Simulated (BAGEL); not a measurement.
# C2H7AlO (SMILES C[CH2][AlH][OH]), step by step

We compute a single-point energy (HF/def2-SV(P)), then the energy (NEVPT2(2,2)/def2-SV(P)), then a single-point energy (CASPT2(2,2)/def2-SV(P)) of C2H7AlO. 

The results are computed with BAGEL 1.2.2.

1 further run of the same task is left out (set aside as unsound or not needed).

## Step 1: The structure to begin with

C2H7AlO has 11 atoms, charge 0, and is taken as a singlet. As SMILES, `C[CH2][AlH][OH]`. The C2–H9 distance was set to 1.483 Å, away from the relaxed value.

Bond lengths: C1–C2 1.529 Å, C2–Al3 1.957 Å, Al3–O4 1.701 Å, C1–H5 1.094 Å, C1–H6 1.094 Å, C1–H7 1.094 Å, C2–H8 1.098 Å, Al3–H10 1.582 Å, O4–H11 0.956 Å. Some angles: C1–C2–Al3 116.3°, C2–Al3–O4 121.1°, C1–C2–H8 110.2°, Al3–C2–H8 107.6°, C2–C1–H5 111.7°, C2–C1–H6 112.3°, C2–C1–H7 111.7°, C2–Al3–H10 123.9°, O4–Al3–H10 115.0°, Al3–O4–H11 123.1°. A long bond or contact: C2–H9 1.483 Å.

## Step 2: A single-point energy at HF/def2-SV(P) (density fitting with svp-jkfit) (run 1)

input.json

```json
{ "bagel" : [

{
  "title" : "molecule",
  "basis" : "def2-sv_p_.json",
  "df_basis" : "svp-jkfit",
  "geometry" : [
    { "atom" : "C", "xyz" : [ -2.52588353,  0.99264668,  0.07148267 ] },
    { "atom" : "C", "xyz" : [ -0.09286114,  0.15852157,  1.38597616 ] },
    { "atom" : "Al", "xyz" : [  1.94539746, -2.36596356, -0.38998845 ] },
    { "atom" : "O", "xyz" : [  1.01584118, -3.55441232, -3.22741223 ] },
    { "atom" : "H", "xyz" : [ -3.80976346, -0.59717991, -0.24051111 ] },
    { "atom" : "H", "xyz" : [ -3.56712262,  2.40162648,  1.16979149 ] },
    { "atom" : "H", "xyz" : [ -2.14604858,  1.83149610, -1.77912612 ] },
    { "atom" : "H", "xyz" : [ -0.51842747, -0.59358943,  3.27324564 ] },
    { "atom" : "H", "xyz" : [  1.54730775,  2.37500779,  1.88575770 ] },
    { "atom" : "H", "xyz" : [  4.53016485, -3.45217814,  0.64973886 ] },
    { "atom" : "H", "xyz" : [ -0.50803397, -3.05042237, -4.05605713 ] }
  ]
},
{ "title" : "hf" },
{ "title" : "print", "file" : "orbitals.molden", "orbitals" : "true" }

]}
```

The basis set def2-SV(P) is read from a file made from the Basis Set Exchange's data (not shown).

On the command line:

```console
$ BAGEL_NUM_THREADS=1 BAGEL input.json > input.out
```

Log:

```text
* using 1 threads per process

  ===============================================================
  ===============================================================

  *** Geometry ***

  { "atom" : "C", "xyz" : [     -2.525884,      0.992647,      0.071483 ] },
  { "atom" : "C", "xyz" : [     -0.092861,      0.158522,      1.385976 ] },
  { "atom" : "Al", "xyz" : [      1.945397,     -2.365964,     -0.389988 ] },
  { "atom" : "O", "xyz" : [      1.015841,     -3.554412,     -3.227412 ] },
  { "atom" : "H", "xyz" : [     -3.809763,     -0.597180,     -0.240511 ] },
  { "atom" : "H", "xyz" : [     -3.567123,      2.401626,      1.169791 ] },
  { "atom" : "H", "xyz" : [     -2.146049,      1.831496,     -1.779126 ] },
  { "atom" : "H", "xyz" : [     -0.518427,     -0.593589,      3.273246 ] },
  { "atom" : "H", "xyz" : [      1.547308,      2.375008,      1.885758 ] },
  { "atom" : "H", "xyz" : [      4.530165,     -3.452178,      0.649739 ] },
  { "atom" : "H", "xyz" : [     -0.508034,     -3.050422,     -4.056057 ] },

  Number of auxiliary basis functions:      481

  Since a DF basis is specified, we compute 2- and 3-index integrals:
    o Being stored without compression. Storage requirement is 0.021 GB

  Number of basis functions:       74
  Number of electrons      :       40

    * METHOD: MOLECULE                             0.54

  *** RHF ***

  === Nuclear Repulsion ===
   153.3153604264

      * DIIS with orbital gradients will be used.

  === RHF iteration (def2-sv_p_.json) ===
      0       -396.10101604          0.02372274           0.12
      1       -396.27896988          0.01513818           0.10
      2       -396.37167373          0.00186671           0.08
      3       -396.37370785          0.00069078           0.07
      4       -396.37393743          0.00010619           0.07
      5       -396.37394766          0.00002987           0.06
      6       -396.37394851          0.00001132           0.06
      7       -396.37394863          0.00000269           0.08
      8       -396.37394864          0.00000073           0.07
      9       -396.37394864          0.00000027           0.06
     10       -396.37394864          0.00000008           0.09
     11       -396.37394864          0.00000003           0.10
     12       -396.37394864          0.00000001           0.13
     13       -396.37394864          0.00000000           0.15
    * SCF iteration converged.

    * Permanent dipole moment:
           (    0.745817,    -0.347152,    -0.103407) a.u.

    * METHOD: HF                                   1.60

    * METHOD: PRINT                                0.02

  ===============================================================
```

Run time: 2.4 s. Hardware: 1 thread of Arm Neoverse V1, shared host; peak memory 0.15 GiB.

## Step 3: The energy at NEVPT2(2,2)/def2-SV(P) (density fitting with svp-jkfit) (run 2)

Changes to input.json since step 2:

```diff
@@ -6,2 +6,3 @@
   "df_basis" : "svp-jkfit",
+  "angstrom" : "false",
   "geometry" : [
@@ -21,2 +22,3 @@
 { "title" : "hf" },
+{ "title" : "nevpt2", "nstate" : 1, "nact" : 2, "nclosed" : 19, "active" : [19, 24], "maxiter" : 200, "natocc" : "true", "ncore" : 8 },
 { "title" : "print", "file" : "orbitals.molden", "orbitals" : "true" }
```

The basis set def2-SV(P) is read from a file made from the Basis Set Exchange's data (not shown).

On the command line:

```console
$ BAGEL_NUM_THREADS=1 BAGEL input.json > input.out
```

Log:

```text
* using 1 threads per process

  ===============================================================
  ===============================================================

  *** Geometry ***

  { "atom" : "C", "xyz" : [     -2.525884,      0.992647,      0.071483 ] },
  { "atom" : "C", "xyz" : [     -0.092861,      0.158522,      1.385976 ] },
  { "atom" : "Al", "xyz" : [      1.945397,     -2.365964,     -0.389988 ] },
  { "atom" : "O", "xyz" : [      1.015841,     -3.554412,     -3.227412 ] },
  { "atom" : "H", "xyz" : [     -3.809763,     -0.597180,     -0.240511 ] },
  { "atom" : "H", "xyz" : [     -3.567123,      2.401626,      1.169791 ] },
  { "atom" : "H", "xyz" : [     -2.146049,      1.831496,     -1.779126 ] },
  { "atom" : "H", "xyz" : [     -0.518427,     -0.593589,      3.273246 ] },
  { "atom" : "H", "xyz" : [      1.547308,      2.375008,      1.885758 ] },
  { "atom" : "H", "xyz" : [      4.530165,     -3.452178,      0.649739 ] },
  { "atom" : "H", "xyz" : [     -0.508034,     -3.050422,     -4.056057 ] },

  Number of auxiliary basis functions:      481

  Since a DF basis is specified, we compute 2- and 3-index integrals:
    o Being stored without compression. Storage requirement is 0.021 GB

  Number of basis functions:       74
  Number of electrons      :       40

    * METHOD: MOLECULE                             0.37

  *** RHF ***

  === Nuclear Repulsion ===
   153.3153604264

      * DIIS with orbital gradients will be used.

  === RHF iteration (def2-sv_p_.json) ===
      0       -396.10101604          0.02372274           0.07
      1       -396.27896988          0.01513818           0.07
      2       -396.37167373          0.00186671           0.12
      3       -396.37370785          0.00069078           0.10
      4       -396.37393743          0.00010619           0.07
      5       -396.37394766          0.00002987           0.07
      6       -396.37394851          0.00001132           0.07
      7       -396.37394863          0.00000269           0.07
      8       -396.37394864          0.00000073           0.07
      9       -396.37394864          0.00000027           0.07
     10       -396.37394864          0.00000008           0.07
     11       -396.37394864          0.00000003           0.06
     12       -396.37394864          0.00000001           0.07
     13       -396.37394864          0.00000000           0.07
    * SCF iteration converged.

    * Permanent dipole moment:
           (    0.745817,    -0.347152,    -0.103407) a.u.

    * METHOD: HF                                   1.31

    * freezing 8 orbitals
  ---------------------------
      CASSCF calculation
  ---------------------------

    ==== Active orbitals : =====
         Orbital 19
         Orbital 24
    ============================

    * nstate   :      1
    * nclosed  :     19
    * nact     :      2
    * nvirt    :     53
  === CASSCF iteration (def2-sv_p_.json) ===

    * Using the second-order algorithm

      0  0      -396.37469376     1.78e-04      0.03

      1  0      -396.38409007     1.17e-03      0.34

      2  0      -396.39606156     1.15e-03      0.66

      3  0      -396.40092972     3.21e-04      0.58

      4  0      -396.40108895     8.09e-05      0.38

      5  0      -396.40109307     1.76e-05      0.70

      6  0      -396.40109318     4.25e-06      0.47

      7  0      -396.40109319     1.09e-06      0.43

      8  0      -396.40109319     2.84e-07      0.50

      9  0      -396.40109319     7.42e-08      0.38

     10  0      -396.40109319     1.94e-08      0.33

     11  0      -396.40109319     5.05e-09      0.29

    * Second-order optimization converged. *

     guess   0:   closed 1.                   open ..

  === FCI iteration ===

      0  0      -396.37319448     8.12e-02      0.00
      1  0      -396.40108222     1.32e-03      0.00
      2  0 *    -396.40109319     3.46e-16      0.00

     * ci vector, state   0, <S^2> = 0.0000
       2.     0.9855758968
       .2    -0.1692340143

  === DF-NEVPT2 calculation ===

    * 3-index integral transformation done
    * assembly done

      NEVPT2 correlation energy:   -0.4764187743      0.30

          (+0)     -0.4262783019
          (+0)'    -0.0157041188
          (+1)     -0.0061979257
          (+1)'    -0.0000000000
          (+2)     -0.0003639125
          (-1)     -0.0246687963
          (-1)'     0.0000000000
          (-2)     -0.0032057190

      NEVPT2 total energy:       -396.8775119612

    * METHOD: NEVPT2                               5.76

    * METHOD: PRINT                                0.01

  ===============================================================
```

Run time: 7.8 s. Hardware: 1 thread of Arm Neoverse V1, shared host; peak memory 0.15 GiB.

## Step 4: The energy at CASPT2(2,2)/def2-SV(P) (density fitting with svp-jkfit) (run 3)

Changes to input.json since step 3:

```diff
@@ -6,3 +6,3 @@
   "df_basis" : "svp-jkfit",
-  "angstrom" : "false",
+  "angstrom" : false,
   "geometry" : [
@@ -21,5 +21,6 @@
 },
-{ "title" : "hf" },
-{ "title" : "nevpt2", "nstate" : 1, "nact" : 2, "nclosed" : 19, "active" : [19, 24], "maxiter" : 200, "natocc" : "true", "ncore" : 8 },
-{ "title" : "print", "file" : "orbitals.molden", "orbitals" : "true" }
+{ "title" : "hf", "charge" : 0 },
+{ "title" : "casscf", "nstate" : 1, "nact" : 2, "nclosed" : 19, "charge" : 0, "active" : [19, 24], "maxiter" : 200, "natocc" : true },
+{ "title" : "print", "file" : "orbitals.molden", "orbitals" : true },
+{ "title" : "smith", "method" : "caspt2", "ms" : true, "xms" : true, "sssr" : true, "shift" : 0.2, "shift_imag" : true, "ncore" : 8 }
```

The basis set def2-SV(P) is read from a file made from the Basis Set Exchange's data (not shown).

On the command line:

```console
$ BAGEL_NUM_THREADS=1 BAGEL input.json > input.out
```

Log:

```text
* using 1 threads per process

  ===============================================================
  ===============================================================

  *** Geometry ***

  { "atom" : "C", "xyz" : [     -2.525884,      0.992647,      0.071483 ] },
  { "atom" : "C", "xyz" : [     -0.092861,      0.158522,      1.385976 ] },
  { "atom" : "Al", "xyz" : [      1.945397,     -2.365964,     -0.389988 ] },
  { "atom" : "O", "xyz" : [      1.015841,     -3.554412,     -3.227412 ] },
  { "atom" : "H", "xyz" : [     -3.809763,     -0.597180,     -0.240511 ] },
  { "atom" : "H", "xyz" : [     -3.567123,      2.401626,      1.169791 ] },
  { "atom" : "H", "xyz" : [     -2.146049,      1.831496,     -1.779126 ] },
  { "atom" : "H", "xyz" : [     -0.518427,     -0.593589,      3.273246 ] },
  { "atom" : "H", "xyz" : [      1.547308,      2.375008,      1.885758 ] },
  { "atom" : "H", "xyz" : [      4.530165,     -3.452178,      0.649739 ] },
  { "atom" : "H", "xyz" : [     -0.508034,     -3.050422,     -4.056057 ] },

  Number of auxiliary basis functions:      481

  Since a DF basis is specified, we compute 2- and 3-index integrals:
    o Being stored without compression. Storage requirement is 0.021 GB

  Number of basis functions:       74
  Number of electrons      :       40

    * METHOD: MOLECULE                             0.47

  *** RHF ***

  === Nuclear Repulsion ===
   153.3153604264

      * DIIS with orbital gradients will be used.

  === RHF iteration (def2-sv_p_.json) ===
      0       -396.10101604          0.02372274           0.08
      1       -396.27896988          0.01513818           0.08
      2       -396.37167373          0.00186671           0.08
      3       -396.37370785          0.00069078           0.08
      4       -396.37393743          0.00010619           0.06
      5       -396.37394766          0.00002987           0.06
      6       -396.37394851          0.00001132           0.08
      7       -396.37394863          0.00000269           0.07
      8       -396.37394864          0.00000073           0.07
      9       -396.37394864          0.00000027           0.07
     10       -396.37394864          0.00000008           0.13
     11       -396.37394864          0.00000003           0.14
     12       -396.37394864          0.00000001           0.14
     13       -396.37394864          0.00000000           0.13
    * SCF iteration converged.

    * Permanent dipole moment:
           (    0.745817,    -0.347152,    -0.103407) a.u.

    * METHOD: HF                                   1.62

  ---------------------------
      CASSCF calculation
  ---------------------------

    ==== Active orbitals : =====
         Orbital 19
         Orbital 24
    ============================

    * nstate   :      1
    * nclosed  :     19
    * nact     :      2
    * nvirt    :     53
  === CASSCF iteration (def2-sv_p_.json) ===

    * Using the second-order algorithm

      0  0      -396.37469376     1.78e-04      0.05

      1  0      -396.38409007     1.17e-03      0.47

      2  0      -396.39606156     1.15e-03      0.38

      3  0      -396.40092972     3.21e-04      0.41

      4  0      -396.40108895     8.09e-05      0.45

      5  0      -396.40109307     1.76e-05      0.39

      6  0      -396.40109318     4.25e-06      0.41

      7  0      -396.40109319     1.09e-06      0.72

      8  0      -396.40109319     2.84e-07      0.45

      9  0      -396.40109319     7.42e-08      0.35

     10  0      -396.40109319     1.94e-08      0.29

     11  0      -396.40109319     5.05e-09      0.27

    * Second-order optimization converged. *

     guess   0:   closed 1.                   open ..

  === FCI iteration ===

      0  0      -396.37319448     8.12e-02      0.00
      1  0      -396.40108222     1.32e-03      0.00
      2  0 *    -396.40109319     3.46e-16      0.00

     * ci vector, state   0, <S^2> = 0.0000
       2.     0.9855758968
       .2    -0.1692340143

    * METHOD: CASSCF                               4.83

    * METHOD: PRINT                                0.01

  === SMITH program ===

    * freezing 8 orbitals

    * Approximate memory requirement for SMITH calulation per MPI process:
      o Storage requirement for T-amplitude, lambda, and residual is 0.01 GB
      o Storage requirement for MO integrals is 0.00 GB
    * Calculating and saving rdm4f

    * Zeroth order energy : state  0       -0.8760352475

    * CASPT2 iteration is performed using orthogonal basis

      -------------------------------------------  CASPT2 iteration  ---------------------------------------------------
       #      aibj      arbs      arbi      airj      risj      airs      arst      rist         Etot      error   time
      ------------------------------------------------------------------------------------------------------------------

       0  -0.42493  -0.00396  -0.02531  -0.00661  -0.00052  -0.01389  -0.00000   0.00000   -0.4752169  0.0013398   0.08
       1  -0.42507  -0.00399  -0.02540  -0.00672  -0.00055  -0.01420  -0.00000  -0.00000   -0.4759454  0.0002422   0.06
       2  -0.42508  -0.00399  -0.02540  -0.00672  -0.00056  -0.01422  -0.00000  -0.00000   -0.4759726  0.0000506   0.07
       3  -0.42508  -0.00399  -0.02540  -0.00672  -0.00056  -0.01422  -0.00000  -0.00000   -0.4759736  0.0000108   0.07
       4  -0.42508  -0.00399  -0.02540  -0.00672  -0.00056  -0.01422   0.00000  -0.00000   -0.4759737  0.0000021   0.07
       5  -0.42508  -0.00399  -0.02540  -0.00672  -0.00056  -0.01422  -0.00000   0.00000   -0.4759737  0.0000004   0.07

      ------------------------------------------------------------------------------------------------------------------

    * CASPT2 energy : state  0     -396.8795007527
        w/o shift correction       -396.8770668754
        reference weight              0.8642743236

    * METHOD: SMITH                                0.64

  ===============================================================
```

It took 7.8 s on 1 thread of Arm Neoverse V1, shared host; peak memory 0.15 GiB.

## Step 5: What came out

| quantity | value |
| --- | --- |
| run 1, HF/def2-SV(P): total energy | -396.37395 Eh |
| run 1, HF/def2-SV(P): dipole moment | 2.11 D |
| run 1, HF/def2-SV(P): HOMO energy | -10.68 eV |
| run 1, HF/def2-SV(P): LUMO energy | 2.38 eV |
| run 1, HF/def2-SV(P): HOMO–LUMO gap | 13.06 eV |
| run 2, NEVPT2(2,2)/def2-SV(P): total energy | -396.87751 Eh |
| run 3, CASPT2(2,2)/def2-SV(P): total energy | -396.87950 Eh |
